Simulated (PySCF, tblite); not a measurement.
# C₂H₆BF₂Ga: geometry, infrared bands, NMR shifts and spin-spin couplings

Aim: predict the infrared bands, NMR shifts and spin-spin couplings of C₂H₆BF₂Ga (`B[C@H](C)[Ga]([F])[F]`).

Programs: tblite 0.8.0 and PySCF 2.14.0, with density-fitted response routines of our own. Each step states its level of theory. These are calculated values for one molecule in the gas phase, unless marked as measured. Atoms are numbered from 0 throughout.

## Step 1: The molecule as given

12 atoms, charge 0, multiplicity 1; geometry from: force field or distance geometry start.

Bonds of the start (Å): B0–C1 1.58, C1–C2 1.50, C1–Ga3 2.05, Ga3–F4 1.83, Ga3–F5 1.68, B0–H6 1.19, B0–H7 1.18, C1–H8 1.12, C2–H9 1.10, C2–H10 1.12, C2–H11 1.12.

## Step 2: Optimising the geometry with GFN2-xTB

Job settings and geometry (Å):

```
{"job": {"kind": "relax", "xc": "GFN2-xTB", "basis": "xTB"}, "charge": 0, "multiplicity": 1}
B     -0.422600     1.364000    -0.743900
C      0.000500    -0.072200    -0.235300
C     -1.165000    -0.849500     0.306200
Ga     1.821500    -0.233200     0.687800
F      3.119000    -1.123500    -0.252000
F      1.929500     1.015600     1.809200
H     -1.391000     1.450000    -1.423200
H      0.163000     2.299900    -0.314700
H      0.379700    -0.616600    -1.133800
H     -1.083700    -1.133900     1.367000
H     -1.219400    -1.803400    -0.275900
H     -2.130300    -0.298000     0.182500
```

Run with:

```bash
$ OMP_NUM_THREADS=1 python probes_run.py task.json out
```

One launch serves the whole session: the jobs run in the order shown.

**Question.** This job is followed by: GFN2-xTB harmonic vibrations, gas phase; GIAO PBE0/pcSseg-1 NMR shielding, non-relativistic, gas phase; B3LYP/pcJ-1 Ga:pcSseg-1 indirect spin-spin coupling, non-relativistic, gas phase. What will the session give for the following? strongest single infrared mode (GFN2-xTB); zero-point energy (GFN2-xTB); ¹³C shifts against TMS (PBE0/pcSseg-1); ¹H shifts against TMS (PBE0/pcSseg-1, means over atoms taken as alike); ¹¹B shifts against BF3·OEt2 (PBE0/pcSseg-1); ¹⁹F shifts against CFCl3 (PBE0/pcSseg-1, means over atoms taken as alike); shieldings of Ga (PBE0/pcSseg-1); largest coupling of the table (B3LYP/pcSseg-1+pcJ-1).

**Answer**, as computed:

| quantity | value |
| --- | --- |
| strongest single infrared mode (GFN2-xTB) | 442 cm⁻¹, 92 km/mol |
| zero-point energy (GFN2-xTB) | 47.9 kcal/mol |
| ¹³C shifts against TMS (PBE0/pcSseg-1) | 93.6, 21.4 ppm |
| ¹H shifts against TMS (PBE0/pcSseg-1, means over atoms taken as alike) | 6.82, 5.27, 2.23 ppm |
| ¹¹B shifts against BF3·OEt2 (PBE0/pcSseg-1) | 64.5 ppm |
| ¹⁹F shifts against CFCl3 (PBE0/pcSseg-1, means over atoms taken as alike) | -114.8 ppm |
| shieldings of Ga (PBE0/pcSseg-1) | Ga3 1570.8 ppm |
| largest coupling of the table (B3LYP/pcSseg-1+pcJ-1) | ²J(F,F) F4–F5, -214.9 Hz |

**Reading.** Relaxing lowered the energy by 0.896 eV in 167 steps; the close pair that moved most is Ga3–F5, from 1.682 to 1.773 Å. The frame itself reshapes: B0···Ga3 goes from 3.10 to 2.60 Å. All 30 modes are real, so the xTB geometry is a minimum. The strongest single mode, at 442 cm⁻¹, has its largest shares on F5, Ga3 and F4 (the list is cut at 3 atoms). Unscaled tight-binding wavenumbers are off by several per cent, some by more. Its intensities can rank the bands wrongly. At PBE0/pcSseg-1: The largest span, 453 ppm, is at Ga3, where the paramagnetic term is -1070 ppm. Of the pairs tabulated at B3LYP/pcSseg-1+pcJ-1, F4–F5 couples most strongly (-214.9 Hz; Fermi contact -50.3 Hz). Couplings across rotatable bonds belong to this one conformer; where others are populated, the observed values are averages. Density functionals describe couplings to fluorine poorly, F–F couplings above all, so those rows are rough. Spin-orbit coupling is left out, which matters for shieldings and couplings at and beside the heavy atoms. The conformer search found further structures of the same energy, which may be mirror or relabelled copies of this one.

Timing (inputs of 12 atoms), wall time on one thread of Arm Neoverse V2: PBE0/pcSseg-1 NMR shielding in PySCF, 18 s. Time covers all that its run computed. The hosts were shared with other jobs.
